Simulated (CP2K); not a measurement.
# AM1 run of C2H8FNSi (SMILES N[SiH2]CCF)

What is the energy difference between two shapes of C2H8FNSi at AM1? 

The results are computed with CP2K 2026.2.

3 further runs of the same task are left out: 3 set aside as unsound or not needed.

## (1) The structure to begin with

The species is C2H8FNSi (13 atoms), meant as a singlet with charge 0. SMILES: `N[SiH2]CCF`. Geometry: a rough force-field guess. This is one conformer, not always the lowest.

Bond lengths: N1–Si2 1.685 Å, Si2–C3 1.824 Å, C3–C4 1.501 Å, C4–F5 1.327 Å, N1–H6 1.002 Å, N1–H7 1.068 Å, Si2–H8 1.502 Å, Si2–H9 1.462 Å, C3–H10 1.123 Å, C3–H11 1.121 Å, C4–H12 1.064 Å, C4–H13 1.203 Å. Some angles: N1–Si2–C3 110.5°, Si2–C3–C4 117.9°, C3–C4–F5 112.8°, N1–Si2–H8 105.7°, N1–Si2–H9 106.8°, C3–Si2–H8 110.4°, C3–Si2–H9 111.5°, Si2–N1–H6 112.9°, Si2–N1–H7 107.5°, Si2–C3–H10 110.8°.

## (2) Energy and gradient at AM1

File gas.inp:

```
&GLOBAL
 PROJECT_NAME gas
 RUN_TYPE ENERGY_FORCE
 PRINT_LEVEL MEDIUM
&END GLOBAL
&FORCE_EVAL
 METHOD QS
 &DFT
  &QS
   METHOD AM1
   EPS_DEFAULT 1.0E-10
   &SE
    &COULOMB
     CUTOFF [angstrom] 50
     RC_RANGE [angstrom] 0
    &END COULOMB
    &EXCHANGE
     CUTOFF [angstrom] 50
     RC_RANGE [angstrom] 0
    &END EXCHANGE
   &END SE
  &END QS
  &POISSON
   PERIODIC NONE
   POISSON_SOLVER ANALYTIC
  &END POISSON
  ! self-consistent field
  &SCF
   SCF_GUESS ATOMIC
   EPS_SCF 1.0E-07
   MAX_SCF 100
   ADDED_MOS 2
   &DIAGONALIZATION
    ALGORITHM STANDARD
   &END DIAGONALIZATION
   &MIXING
    METHOD DIRECT_P_MIXING
    ALPHA 0.4
   &END MIXING
  &END SCF
  ! extra output
  &PRINT
   &MOMENTS
    PERIODIC F
    REFERENCE COM
    MAX_MOMENT 1
   &END MOMENTS
   &MO ON
    ENERGIES T
    OCCUPATION_NUMBERS T
    NDIGITS 6
    &EACH
     QS_SCF 0
    &END EACH
    ADD_LAST NUMERIC
   &END MO
   &HIRSHFELD OFF
   &END HIRSHFELD
  &END PRINT
 &END DFT
 ! structure
 &SUBSYS
  ! box in angstrom
  &CELL
   ABC 13.6 15.3 13.2
   PERIODIC NONE
  &END CELL
  &COORD
   N     -0.436300     1.837500     1.360700
   Si    -0.623000     0.812300     0.036300
   C      0.458400    -0.647900     0.200600
   C      0.470100    -1.642800    -0.923500
   F      1.279200    -2.668900    -0.694600
   H      0.433000     2.336600     1.348200
   H     -1.127600     2.642700     1.242600
   H     -0.227100     1.623800    -1.164600
   H     -2.033700     0.431300    -0.007000
   H      0.278300    -1.168900     1.178600
   H      1.523300    -0.318900     0.319600
   H      0.677400    -1.202600    -1.869500
   H     -0.651600    -2.068900    -1.012500
  &END COORD
  &TOPOLOGY
   &CENTER_COORDINATES
   &END CENTER_COORDINATES
  &END TOPOLOGY
 &END SUBSYS
 ! extra output
 &PRINT
  &FORCES ON
  &END FORCES
 &END PRINT
&END FORCE_EVAL
```

The run is started by

```console
$ OMP_NUM_THREADS=1 cp2k.psmp gas.inp > gas.out
```

The log of the run:

```text
CP2K| version string:                                       CP2K version 2026.2
[...]
 GLOBAL| Method name                                                        CP2K
[...]
 GLOBAL| Run type                                                   ENERGY_FORCE
[...]
                             - Atoms:                                         13
[...]
                             - Spherical basis functions:                     28
[...]
 Number of electrons:                                                         32
[...]
     1 P_Mix/Diag. 0.40E+00    0.0     0.83087780       -34.2360981615 -3.42E+01
[...]
    20 DIIS/Diag.  0.39E-07    0.0     0.00000009       -42.0003378148  7.11E-15
  *** SCF run converged in    20 steps ***
  Core-core repulsion energy [eV]:                           2364.33131683158763
  Core Hamiltonian energy [eV]:                             -1829.77262173556187
  Two-electron integral energy [eV]:                        -3354.89201895848464
  Electronic energy [eV]:                                   -3507.21863121480465
  Total energy [eV]:                                        -1142.88731438321634
  Atomic reference energy [eV]:                              1139.81843155436081
  Heat of formation [kcal/mol]:                               -70.77012487242240
[...]
 SE_DIPOLE| Moment [Debye]          0.53554916      -1.92532118       0.92715515
 SE_DIPOLE| Derivative [a.u.]       0.00000000       0.00000000       0.00000000
 ENERGY| Total FORCE_EVAL ( QS ) energy [hartree]            -42.000337814787400
 FORCES| Atomic forces [hartree/bohr]
 FORCES|   Atom     x               y               z               |f|
 FORCES|      1 -1.68067563E-02  7.96072521E-02 -5.20774979E-03   8.15285368E-02
 FORCES|      2  8.13777006E-04 -2.40321331E-02 -2.65522927E-02   3.58221984E-02
 FORCES|      3  1.17549796E-02  1.24042089E-02  1.15646221E-02   2.06345445E-02
 FORCES|      4 -9.29372054E-02  1.06825951E-02  1.58824432E-02   9.48877968E-02
 FORCES|      5  4.38487795E-02 -5.46941261E-02  1.01614582E-02   7.08337358E-02
 FORCES|      6  1.95451405E-03 -1.02612177E-02  1.48318013E-02   1.81409769E-02
 FORCES|      7  2.07231336E-02 -3.63013079E-02  1.98826245E-02   4.62877088E-02
 FORCES|      8 -5.18915124E-03 -1.09431070E-02  2.71701397E-03   1.24121330E-02
 FORCES|      9 -1.26529754E-03 -2.08261591E-03 -5.76193009E-03   6.25604550E-03
 FORCES|     10 -6.41025712E-03 -2.13743618E-03 -1.66465613E-03   6.95924635E-03
 FORCES|     11  3.61238627E-03  6.38360832E-03  9.68455792E-05   7.33547332E-03
 FORCES|     12  1.12309722E-02  2.16791271E-02 -3.75410744E-02   4.47822683E-02
 FORCES|     13  2.86701253E-02  9.69515225E-03  1.59089418E-03   3.03068145E-02
[...]
```

It took 0.3 s on 1 thread of Arm Neoverse V1, shared host.

## (3) The distorted shape, same level

File calc.inp:

```
&GLOBAL
    PROJECT_NAME calc
    RUN_TYPE ENERGY_FORCE
    PRINT_LEVEL MEDIUM
&END GLOBAL

&FORCE_EVAL
    METHOD QS
    &DFT
        CHARGE 0
        MULTIPLICITY 1
        &QS
            METHOD AM1
            EPS_DEFAULT 1.0E-10
            &SE
                &COULOMB
                    CUTOFF [angstrom] 50
                    RC_RANGE [angstrom] 0
                &END COULOMB
                &EXCHANGE
                    CUTOFF [angstrom] 50
                    RC_RANGE [angstrom] 0
                &END EXCHANGE
            &END SE
        &END QS
        &POISSON
            PERIODIC NONE
            POISSON_SOLVER ANALYTIC
        &END POISSON
        ! SCF settings
        &SCF
            SCF_GUESS ATOMIC
            EPS_SCF 1.0E-07
            MAX_SCF 100
            ADDED_MOS 2
            &DIAGONALIZATION
                ALGORITHM STANDARD
            &END DIAGONALIZATION
            &MIXING
                METHOD DIRECT_P_MIXING
                ALPHA 0.4
            &END MIXING
        &END SCF
        ! extra output
        &PRINT
            &MOMENTS
                PERIODIC F
                REFERENCE COM
                MAX_MOMENT 1
            &END MOMENTS
            &MO ON
                ENERGIES T
                OCCUPATION_NUMBERS T
                NDIGITS 6
                &EACH
                    QS_SCF 0
                &END EACH
                ADD_LAST NUMERIC
            &END MO
            &HIRSHFELD OFF
            &END HIRSHFELD
        &END PRINT
    &END DFT
    &SUBSYS
        ! box in angstrom
        &CELL
            ABC [angstrom] 13.4 15.5 13.3
            PERIODIC NONE
        &END CELL
        &COORD
            N     -0.451623     1.975315     1.382045
            Si    -0.635872     0.809463    -0.006893
            C      0.573341    -0.692008     0.157334
            C      0.473637    -1.640374    -0.905578
            F      1.404799    -2.802124    -0.607028
            H      0.453729     2.343548     1.353925
            H     -1.088143     2.716006     1.262551
            H     -0.241121     1.647386    -1.199869
            H     -1.947960     0.490938    -0.038096
            H      0.272145    -1.133279     1.140570
            H      1.359242    -0.317536     0.320341
            H      0.739425    -1.286980    -1.896550
            H     -0.550164    -2.108110    -1.035599
        &END COORD
        &TOPOLOGY
            &CENTER_COORDINATES
            &END CENTER_COORDINATES
        &END TOPOLOGY
    &END SUBSYS
    ! extra output
    &PRINT
        &FORCES ON
        &END FORCES
    &END PRINT
&END FORCE_EVAL
```

The run is started by

```console
$ OMP_NUM_THREADS=1 cp2k.psmp calc.inp > calc.out
```

The log of the run:

```text
CP2K| version string:                                       CP2K version 2026.2
[...]
 GLOBAL| Method name                                                        CP2K
[...]
 GLOBAL| Run type                                                   ENERGY_FORCE
[...]
                             - Atoms:                                         13
[...]
                             - Spherical basis functions:                     28
[...]
 Number of electrons:                                                         32
[...]
     1 P_Mix/Diag. 0.40E+00    0.0     0.78784725       -34.1940604203 -3.42E+01
[...]
    23 DIIS/Diag.  0.71E-07    0.0     0.00000005       -41.9387636608  5.68E-14
  *** SCF run converged in    23 steps ***
  Core-core repulsion energy [eV]:                           2318.54719539671441
  Core Hamiltonian energy [eV]:                             -1831.73979454742653
  Two-electron integral energy [eV]:                        -3256.03839458358198
  Electronic energy [eV]:                                   -3459.75899183921774
  Total energy [eV]:                                        -1141.21179644250310
  Atomic reference energy [eV]:                              1139.81843155436081
  Heat of formation [kcal/mol]:                               -32.13176019608931
[...]
 SE_DIPOLE| Moment [Debye]          1.13911220      -2.04415077       1.24928840
 SE_DIPOLE| Derivative [a.u.]       0.00000000       0.00000000       0.00000000
 ENERGY| Total FORCE_EVAL ( QS ) energy [hartree]            -41.938763660766199
 FORCES| Atomic forces [hartree/bohr]
 FORCES|   Atom     x               y               z               |f|
 FORCES|      1 -1.08382008E-03 -2.66933693E-02 -4.06206431E-02   4.86183841E-02
 FORCES|      2  4.96194556E-02  3.05945693E-02  1.42713533E-02   6.00149112E-02
 FORCES|      3 -2.21816335E-01 -2.56886501E-02  1.04313701E-02   2.23542404E-01
 FORCES|      4  4.48587163E-02 -1.31565064E-01 -1.03061849E-02   1.39383958E-01
 FORCES|      5 -6.35996750E-02  7.59433582E-02 -2.43713015E-02   1.02011140E-01
 FORCES|      6  1.35203223E-02  5.86282859E-03  1.23805805E-02   1.92470946E-02
 FORCES|      7 -8.11583485E-03  6.12768924E-03  9.44452750E-03   1.38785608E-02
 FORCES|      8 -4.67179760E-03 -1.27535732E-02  5.70823386E-03   1.47330667E-02
 FORCES|      9 -4.36566647E-02 -1.56028549E-02 -6.14687165E-03   4.67668417E-02
 FORCES|     10 -6.04964740E-03 -1.25880693E-02  7.56258394E-03   1.58823927E-02
 FORCES|     11  2.23488631E-01  9.62664943E-02  3.40098074E-02   2.45705256E-01
 FORCES|     12  1.30011025E-02  9.88833025E-03 -1.95543843E-02   2.54790441E-02
 FORCES|     13  4.50554713E-03  2.08310600E-04  7.19092875E-03   8.48839234E-03
[...]
```

Run time: 0.3 s. Hardware: 1 thread of Arm Neoverse V1, shared host.

## (4) Summary of results

Level: AM1.

```
                                                  quantity           value
                                 first shape: total energy    -42.00034 Eh
                                first shape: dipole moment          2.20 D
                                  first shape: HOMO energy       -10.17 eV
                                  first shape: LUMO energy         1.36 eV
                                first shape: HOMO–LUMO gap        11.52 eV
    first shape: heat of formation at this unrelaxed shape  -70.8 kcal/mol
                     first shape: largest force on an atom      4.879 eV/Å
                             distorted shape: total energy    -41.93876 Eh
                            distorted shape: dipole moment          2.65 D
                              distorted shape: HOMO energy       -10.16 eV
                              distorted shape: LUMO energy         0.81 eV
                            distorted shape: HOMO–LUMO gap        10.97 eV
distorted shape: heat of formation at this unrelaxed shape  -32.1 kcal/mol
                 distorted shape: largest force on an atom     12.635 eV/Å
                    energy change with the atoms displaced        1.676 eV
```

In words: With the atoms displaced the energy rises by 1.68 eV (162 kJ/mol). The first shape isn't relaxed at this level, so the change isn't measured from a minimum. The largest force (first shape) is 4.88 eV/Å: the shape isn't a stationary point for this species at this level.
